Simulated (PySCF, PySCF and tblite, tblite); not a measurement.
# C7H7OS+: a path driven as rotation about a bond, and NMR exchange, part 2 of 2

PySCF and tblite. Atoms count from 0. Earlier steps stand in the parts before.

## Step 9: Barriers, rates and exchange

The job: settings as JSON, then the geometry in Å.

```
{"job": {"smiles": "CC(C#[O+])c1cccs1", "charge": 1, "mult": 1, "motion": "rotation", "what": "aryl alkyl", "atoms": [4, 1], "drives": [{"terms": [["t", [5, 4, 1, 0], 0.16666666666666666], ["t", [5, 4, 1, 2], 0.16666666666666666], ["t", [5, 4, 1, 12], 0.16666666666666666], ["t", [8, 4, 1, 0], 0.16666666666666666], ["t", [8, 4, 1, 2], 0.16666666666666666], ["t", [8, 4, 1, 12], 0.16666666666666666]], "by": 180, "n": 12}], "study": "path", "level": {"kind": "nmr", "xc": "PBE0", "basis": "pcSseg-1", "solvent": "acetone"}, "fields": [80, 100, 250], "first": 3, "seed": 867, "kind": "path"}, "charge": 1, "multiplicity": 1}
C     -2.145791    -0.936484     0.612031
C     -1.348723    -0.092068    -0.376760
C     -1.245258     1.281993    -0.131868
O     -1.197730     2.396156     0.096145
C      0.157478     0.045285    -0.139563
C      1.143895     0.264545    -1.096401
C      2.424759     0.244825    -0.548452
C      2.419387     0.018332     0.805561
S      0.863001    -0.179622     1.449007
H     -3.208846    -0.838021     0.408295
H     -1.954031    -0.635659     1.638334
H     -1.861208    -1.978401     0.491017
H     -1.589952    -0.342476    -1.412984
H      0.938573     0.419976    -2.140945
H      3.324292     0.385533    -1.119203
H      3.272556    -0.044969     1.454376
```

Log:

```text
stationary points (kcal/mol above the start)
  n  kind          group   xTB      DFT    lowest mode
  0  minimum      C1       0.00     0.00      74.8
  1  saddle       C1       6.88    -2.85     -43.5
  2  minimum      C1       0.52    -0.74      64.8

GFN2-xTB energies: T/K, barrier G, reaction G (kcal/mol), k forward, k back (1/s)
 150.00     6.95     0.47        233   1.14e+03
 200.00     7.05     0.46   8.29e+04   2.66e+05
 250.00     7.16     0.45   2.85e+06   7.11e+06
 298.15     7.29     0.45   2.82e+07   5.99e+07
 350.00     7.44     0.44   1.66e+08   3.12e+08
 400.00     7.59     0.43   5.96e+08   1.03e+09
 500.00     7.92     0.43   3.61e+09   5.54e+09

PBE0/pcSseg-1 + D3(BJ), IEF-PCM acetone energies: T/K, barrier G, reaction G (kcal/mol), k forward, k back (1/s)
 150.00    -2.78    -0.79   3.45e+16   2.43e+15
 200.00    -2.68    -0.80   3.52e+15   4.69e+14
 250.00    -2.56    -0.81   9.07e+14   1.77e+14
 298.15    -2.44    -0.82   3.81e+14   9.55e+13
 350.00    -2.29    -0.83   1.96e+14   5.99e+13
 400.00    -2.14    -0.83   1.23e+14   4.31e+13
 500.00    -1.81    -0.84   6.44e+13   2.77e+13
```

Hardware: 1 thread of Arm Neoverse V1, shared host.

Barriers by level (kcal/mol; entropies in cal/(mol K)). Zero-point and thermal terms come from xTB in every row. ΔG‡ leaves symmetry out; the rate counts one path; effective ΔG‡, where given, is the barrier that would give that rate by Eyring's equation alone:

| level | ΔE‡ | with zero-point | ΔH‡ | ΔS‡ | ΔG‡ (298 K) | ΔE of reaction | k at 298 K (1/s) | effective ΔG‡ |
| --- | --- | --- | --- | --- | --- | --- | --- | --- |
| GFN2-xTB | 6.88 | 6.82 | 6.27 | -3.4 | 7.29 | 0.52 | 2.8e+07 | 7.29 |
| PBE0/pcSseg-1 + D3(BJ), IEF-PCM acetone | -2.85 | -2.90 | -3.45 | -3.4 | -2.44 | -0.74 | – | – |

Where the barrier is not positive, the rates in the log have no meaning.

## Step 10: Shieldings, start: HF/pcSseg-1 in acetone

The job: settings as JSON, then the geometry in Å.

```
{"job": {"kind": "nmr", "xc": "HF", "basis": "pcSseg-1", "solvent": "acetone", "pop": false}, "charge": 1, "multiplicity": 1}
C     -2.145791    -0.936484     0.612031
C     -1.348723    -0.092068    -0.376760
C     -1.245258     1.281993    -0.131868
O     -1.197730     2.396156     0.096145
C      0.157478     0.045285    -0.139563
C      1.143895     0.264545    -1.096401
C      2.424759     0.244825    -0.548452
C      2.419387     0.018332     0.805561
S      0.863001    -0.179622     1.449007
H     -3.208846    -0.838021     0.408295
H     -1.954031    -0.635659     1.638334
H     -1.861208    -1.978401     0.491017
H     -1.589952    -0.342476    -1.412984
H      0.938573     0.419976    -2.140945
H      3.324292     0.385533    -1.119203
H      3.272556    -0.044969     1.454376
```

Log:

```text
final grid: 139016 points
cycle   1  E = -740.9759082885  dE =  3.196e+00  |g| = 9.215e-01  |ddm| = 3.838e+00
cycle   2  E = -741.1156638838  dE = -1.398e-01  |g| = 7.344e-01  |ddm| = 1.346e+00
cycle   3  E = -741.2208316861  dE = -1.052e-01  |g| = 1.266e-01  |ddm| = 5.707e-01
cycle   4  E = -741.2255519255  dE = -4.720e-03  |g| = 3.872e-02  |ddm| = 1.837e-01
cycle   5  E = -741.2262127126  dE = -6.608e-04  |g| = 1.159e-02  |ddm| = 6.856e-02
cycle   6  E = -741.2263387897  dE = -1.261e-04  |g| = 6.473e-03  |ddm| = 2.715e-02
cycle   7  E = -741.2263886336  dE = -4.984e-05  |g| = 2.983e-03  |ddm| = 1.868e-02
cycle   8  E = -741.2264029509  dE = -1.432e-05  |g| = 9.856e-04  |ddm| = 1.327e-02
cycle   9  E = -741.2264041074  dE = -1.156e-06  |g| = 3.708e-04  |ddm| = 3.587e-03
cycle  10  E = -741.2264042763  dE = -1.689e-07  |g| = 1.574e-04  |ddm| = 1.400e-03
cycle  11  E = -741.2264043071  dE = -3.078e-08  |g| = 6.691e-05  |ddm| = 5.713e-04
cycle  12  E = -741.2264043125  dE = -5.405e-09  |g| = 3.086e-05  |ddm| = 2.375e-04
cycle  13  E = -741.2264043138  dE = -1.265e-09  |g| = 1.425e-05  |ddm| = 1.329e-04
cycle  14  E = -741.2264043139  dE = -1.410e-10  |g| = 5.649e-06  |ddm| = 3.954e-05
converged SCF energy = -741.2264043139

GIAO shielding tensors (ppm)
atom      isotropic    diamagn.    paramagn.     s11        s22        s33       span
  0 C      177.678     241.954     -64.275    163.424    176.883    192.728     29.303
  1 C      173.035     247.897     -74.862    162.529    175.851    180.725     18.196
  2 C       25.044     259.307    -234.263   -120.960    -40.641    236.732    357.692
  3 O     -106.640     397.477    -504.117   -268.014   -158.720    106.812    374.826
  4 C       78.446     268.144    -189.698     -4.977    110.165    130.150    135.127
  5 C       23.656     251.502    -227.846    -81.833     -6.358    159.157    240.989
  6 C       58.995     256.674    -197.679    -26.129     39.181    163.934    190.062
  7 C       19.901     263.056    -243.154    -93.708     -4.483    157.894    251.602
  8 S      300.689    1056.307    -755.618    106.254    320.121    475.692    369.438
  9 H       29.508      25.580       3.928     23.856     26.356     38.311     14.455
 10 H       29.782      27.748       2.034     24.050     29.689     35.608     11.559
 11 H       29.633      27.713       1.921     25.142     27.016     36.741     11.599
 12 H       26.191      28.150      -1.960     19.952     24.690     33.930     13.978
 13 H       22.988      31.090      -8.102     19.917     21.150     27.898      7.981
 14 H       24.262      29.559      -5.298     20.428     24.578     27.780      7.352
 15 H       22.812      29.786      -6.974     20.115     21.949     26.371      6.256
```

It took 17 s on 1 thread of Arm Neoverse V1, shared host; peak memory 0.95 GiB.

This run: HOMO -9.96 eV, LUMO 0.69 eV.

## Step 11: Single-point energy, saddle of leg 1: HF/pcSseg-1 in acetone

The job: settings as JSON, then the geometry in Å.

```
{"job": {"kind": "sp", "xc": "HF", "basis": "pcSseg-1", "solvent": "acetone", "pop": false}, "charge": 1, "multiplicity": 1}
C     -2.029286    -0.516844     0.870590
C     -1.232111    -0.225741    -0.436739
C     -1.726799     0.954206    -0.965753
O     -2.136633     1.929348    -1.335229
C      0.272613    -0.148544    -0.198568
C      1.165689     0.789353    -0.628202
C      2.479725     0.489604    -0.212751
C      2.554400    -0.657685     0.511495
S      1.035135    -1.413151     0.713736
H     -3.099462    -0.549639     0.685228
H     -1.813160     0.232388     1.627175
H     -1.708779    -1.487725     1.240005
H     -1.431006    -1.040836    -1.154209
H      0.915865     1.654258    -1.216486
H      3.329873     1.104022    -0.442977
H      3.423937    -1.113015     0.942684
```

Log:

```text
final grid: 139016 points
cycle   1  E = -741.0120627975  dE =  3.098e+00  |g| = 8.812e-01  |ddm| = 3.876e+00
cycle   2  E = -741.1636253392  dE = -1.516e-01  |g| = 6.368e-01  |ddm| = 1.158e+00
cycle   3  E = -741.2414025680  dE = -7.778e-02  |g| = 1.334e-01  |ddm| = 4.721e-01
cycle   4  E = -741.2458549772  dE = -4.452e-03  |g| = 3.450e-02  |ddm| = 1.637e-01
cycle   5  E = -741.2463291010  dE = -4.741e-04  |g| = 9.220e-03  |ddm| = 6.430e-02
cycle   6  E = -741.2463798728  dE = -5.077e-05  |g| = 4.150e-03  |ddm| = 1.915e-02
cycle   7  E = -741.2463954908  dE = -1.562e-05  |g| = 1.785e-03  |ddm| = 1.094e-02
cycle   8  E = -741.2463988300  dE = -3.339e-06  |g| = 6.356e-04  |ddm| = 6.000e-03
cycle   9  E = -741.2463993455  dE = -5.154e-07  |g| = 2.711e-04  |ddm| = 2.369e-03
cycle  10  E = -741.2463994128  dE = -6.729e-08  |g| = 8.406e-05  |ddm| = 9.320e-04
cycle  11  E = -741.2463994207  dE = -7.886e-09  |g| = 4.130e-05  |ddm| = 2.707e-04
cycle  12  E = -741.2463994220  dE = -1.365e-09  |g| = 1.652e-05  |ddm| = 9.527e-05
cycle  13  E = -741.2463994224  dE = -3.736e-10  |g| = 8.924e-06  |ddm| = 5.840e-05
converged SCF energy = -741.2463994224
```

Wall time 6.5 s (1 thread of Arm Neoverse V1, shared host); peak memory 0.58 GiB.

This run: HOMO -9.57 eV, LUMO 1.28 eV.

## Step 12: Shieldings, end: HF/pcSseg-1 in acetone

The job: settings as JSON, then the geometry in Å.

```
{"job": {"kind": "nmr", "xc": "HF", "basis": "pcSseg-1", "solvent": "acetone", "pop": false}, "charge": 1, "multiplicity": 1}
C     -2.136250     0.065248     0.926311
C     -1.320884    -0.564632    -0.201842
C     -1.207274     0.143571    -1.402713
O     -1.124174     0.750264    -2.360287
C      0.192633    -0.336908    -0.211214
C      0.903654     0.729377     0.324551
C      2.282440     0.557122     0.205150
C      2.620640    -0.616226    -0.420437
S      1.275126    -1.544926    -0.875138
H     -3.193002    -0.132553     0.767641
H     -1.986708     1.139032     0.981968
H     -1.832337    -0.383830     1.868127
H     -1.579547    -1.617695    -0.339235
H      0.448161     1.583378     0.792726
H      3.008189     1.262802     0.565714
H      3.609887    -0.976111    -0.631588
```

Log:

```text
final grid: 139016 points
cycle   1  E = -740.9803668992  dE =  3.172e+00  |g| = 9.183e-01  |ddm| = 3.839e+00
cycle   2  E = -741.1208822827  dE = -1.405e-01  |g| = 7.271e-01  |ddm| = 1.335e+00
cycle   3  E = -741.2239144540  dE = -1.030e-01  |g| = 1.271e-01  |ddm| = 5.520e-01
cycle   4  E = -741.2285738402  dE = -4.659e-03  |g| = 3.825e-02  |ddm| = 1.791e-01
cycle   5  E = -741.2292043914  dE = -6.306e-04  |g| = 1.113e-02  |ddm| = 6.762e-02
cycle   6  E = -741.2293153945  dE = -1.110e-04  |g| = 6.111e-03  |ddm| = 2.532e-02
cycle   7  E = -741.2293585332  dE = -4.314e-05  |g| = 2.798e-03  |ddm| = 1.713e-02
cycle   8  E = -741.2293709079  dE = -1.237e-05  |g| = 9.615e-04  |ddm| = 1.197e-02
cycle   9  E = -741.2293720075  dE = -1.100e-06  |g| = 3.756e-04  |ddm| = 3.381e-03
cycle  10  E = -741.2293721719  dE = -1.643e-07  |g| = 1.505e-04  |ddm| = 1.362e-03
cycle  11  E = -741.2293721996  dE = -2.777e-08  |g| = 6.909e-05  |ddm| = 5.190e-04
cycle  12  E = -741.2293722049  dE = -5.308e-09  |g| = 3.027e-05  |ddm| = 2.254e-04
cycle  13  E = -741.2293722063  dE = -1.352e-09  |g| = 1.459e-05  |ddm| = 1.350e-04
cycle  14  E = -741.2293722064  dE = -1.417e-10  |g| = 5.899e-06  |ddm| = 3.775e-05
converged SCF energy = -741.2293722064

GIAO shielding tensors (ppm)
atom      isotropic    diamagn.    paramagn.     s11        s22        s33       span
  0 C      177.693     241.807     -64.115    161.144    178.212    193.722     32.578
  1 C      173.543     248.595     -75.052    161.194    178.016    181.419     20.225
  2 C       24.850     259.761    -234.911   -120.630    -51.276    246.456    367.087
  3 O      -93.899     397.342    -491.241   -259.873   -102.940     81.117    340.990
  4 C       75.389     267.355    -191.966     -6.422    102.409    130.182    136.603
  5 C       28.244     251.786    -223.541    -78.772     -4.960    168.465    247.238
  6 C       58.682     255.563    -196.881    -27.608     39.836    163.818    191.426
  7 C       23.660     263.664    -240.004    -87.066      1.303    156.744    243.810
  8 S      291.044    1055.960    -764.917     98.347    334.804    439.980    341.634
  9 H       29.484      25.671       3.813     23.919     26.440     38.093     14.173
 10 H       29.356      28.057       1.299     24.117     27.934     36.016     11.899
 11 H       29.628      27.995       1.633     24.966     27.253     36.665     11.698
 12 H       26.627      27.957      -1.331     19.799     26.510     33.571     13.771
 13 H       23.128      31.684      -8.556     19.504     21.470     28.409      8.905
 14 H       24.251      29.837      -5.587     20.383     24.714     27.655      7.272
 15 H       23.016      29.553      -6.537     20.268     22.409     26.370      6.103
```

It took 17 s on 1 thread of Arm Neoverse V1, shared host; peak memory 0.95 GiB.

Key values: HOMO -9.91 eV, LUMO 0.77 eV.

## Step 13: Second level: HF/pcSseg-1 + D3(BJ), IEF-PCM acetone

The job: settings as JSON, then the geometry in Å.

```
{"job": {"smiles": "CC(C#[O+])c1cccs1", "charge": 1, "mult": 1, "motion": "rotation", "what": "aryl alkyl", "atoms": [4, 1], "drives": [{"terms": [["t", [5, 4, 1, 0], 0.16666666666666666], ["t", [5, 4, 1, 2], 0.16666666666666666], ["t", [5, 4, 1, 12], 0.16666666666666666], ["t", [8, 4, 1, 0], 0.16666666666666666], ["t", [8, 4, 1, 2], 0.16666666666666666], ["t", [8, 4, 1, 12], 0.16666666666666666]], "by": 180, "n": 12}], "study": "path", "level": {"kind": "nmr", "xc": "HF", "basis": "pcSseg-1", "solvent": "acetone", "wide": true}, "fields": [80, 100, 250], "first": 3, "seed": 867, "kind": "pathvar"}, "charge": 1, "multiplicity": 1}
C     -2.145791    -0.936484     0.612031
C     -1.348723    -0.092068    -0.376760
C     -1.245258     1.281993    -0.131868
O     -1.197730     2.396156     0.096145
C      0.157478     0.045285    -0.139563
C      1.143895     0.264545    -1.096401
C      2.424759     0.244825    -0.548452
C      2.419387     0.018332     0.805561
S      0.863001    -0.179622     1.449007
H     -3.208846    -0.838021     0.408295
H     -1.954031    -0.635659     1.638334
H     -1.861208    -1.978401     0.491017
H     -1.589952    -0.342476    -1.412984
H      0.938573     0.419976    -2.140945
H      3.324292     0.385533    -1.119203
H      3.272556    -0.044969     1.454376
```

Log:

```text
stationary points (kcal/mol above the start)
  n  kind          group   xTB      DFT    lowest mode
  0  minimum      C1       0.00     0.00      74.8
  1  saddle       C1       6.88   -14.31     -43.5
  2  minimum      C1       0.52    -1.29      64.8

GFN2-xTB energies: T/K, barrier G, reaction G (kcal/mol), k forward, k back (1/s)
 150.00     6.95     0.47        233   1.14e+03
 200.00     7.05     0.46   8.29e+04   2.66e+05
 250.00     7.16     0.45   2.85e+06   7.11e+06
 298.15     7.29     0.45   2.82e+07   5.99e+07
 350.00     7.44     0.44   1.66e+08   3.12e+08
 400.00     7.59     0.43   5.96e+08   1.03e+09
 500.00     7.92     0.43   3.61e+09   5.54e+09

PBE0/pcSseg-1 + D3(BJ), IEF-PCM acetone energies: T/K, barrier G, reaction G (kcal/mol), k forward, k back (1/s)
 150.00    -2.78    -0.79   3.45e+16   2.43e+15
 200.00    -2.68    -0.80   3.52e+15   4.69e+14
 250.00    -2.56    -0.81   9.07e+14   1.77e+14
 298.15    -2.44    -0.82   3.81e+14   9.55e+13
 350.00    -2.29    -0.83   1.96e+14   5.99e+13
 400.00    -2.14    -0.83   1.23e+14   4.31e+13
 500.00    -1.81    -0.84   6.44e+13   2.77e+13

HF/pcSseg-1 + D3(BJ), IEF-PCM acetone energies: T/K, barrier G, reaction G (kcal/mol), k forward, k back (1/s)
 150.00   -14.24    -1.34   1.73e+33   1.93e+31
 200.00   -14.14    -1.35   1.18e+28   3.94e+26
 250.00   -14.03    -1.36   9.51e+24   6.14e+23
 298.15   -13.90    -1.37   9.61e+22   9.53e+21
 350.00   -13.75    -1.38   2.82e+21    3.9e+20
 400.00   -13.60    -1.38   2.25e+20   3.96e+19
 500.00   -13.27    -1.39   6.59e+18   1.63e+18
```

Hardware: 1 thread of Arm Neoverse V1, shared host.

Barriers by level (kcal/mol; entropies in cal/(mol K)). Zero-point and thermal terms come from xTB in every row. ΔG‡ leaves symmetry out; the rate counts one path; effective ΔG‡, where given, is the barrier that would give that rate by Eyring's equation alone:

| level | ΔE‡ | with zero-point | ΔH‡ | ΔS‡ | ΔG‡ (298 K) | ΔE of reaction | k at 298 K (1/s) | effective ΔG‡ |
| --- | --- | --- | --- | --- | --- | --- | --- | --- |
| GFN2-xTB | 6.88 | 6.82 | 6.27 | -3.4 | 7.29 | 0.52 | 2.8e+07 | 7.29 |
| PBE0/pcSseg-1 + D3(BJ), IEF-PCM acetone | -2.85 | -2.90 | -3.45 | -3.4 | -2.44 | -0.74 | – | – |
| HF/pcSseg-1 + D3(BJ), IEF-PCM acetone | -14.31 | -14.37 | -14.91 | -3.4 | -13.90 | -1.29 | – | – |

Where the barrier is not positive, the rates in the log have no meaning.

## Step 14: What came out

What follows sums up all 2 parts.

| quantity | value |
| --- | --- |
| barrier (GFN2-xTB) | ΔE‡ 6.9 kcal/mol |
| xTB's saddle at PBE0/pcSseg-1 + D3(BJ), IEF-PCM acetone | -2.9 kcal/mol from the start, -2.9 with zero-point energy |

In words: On the xTB geometries PBE0/pcSseg-1 + D3(BJ), IEF-PCM acetone finds no proper saddle: the saddle lies below the start, so these points are not stationary on its surface, or the level is too crude. No rate or coalescence follows from it. 
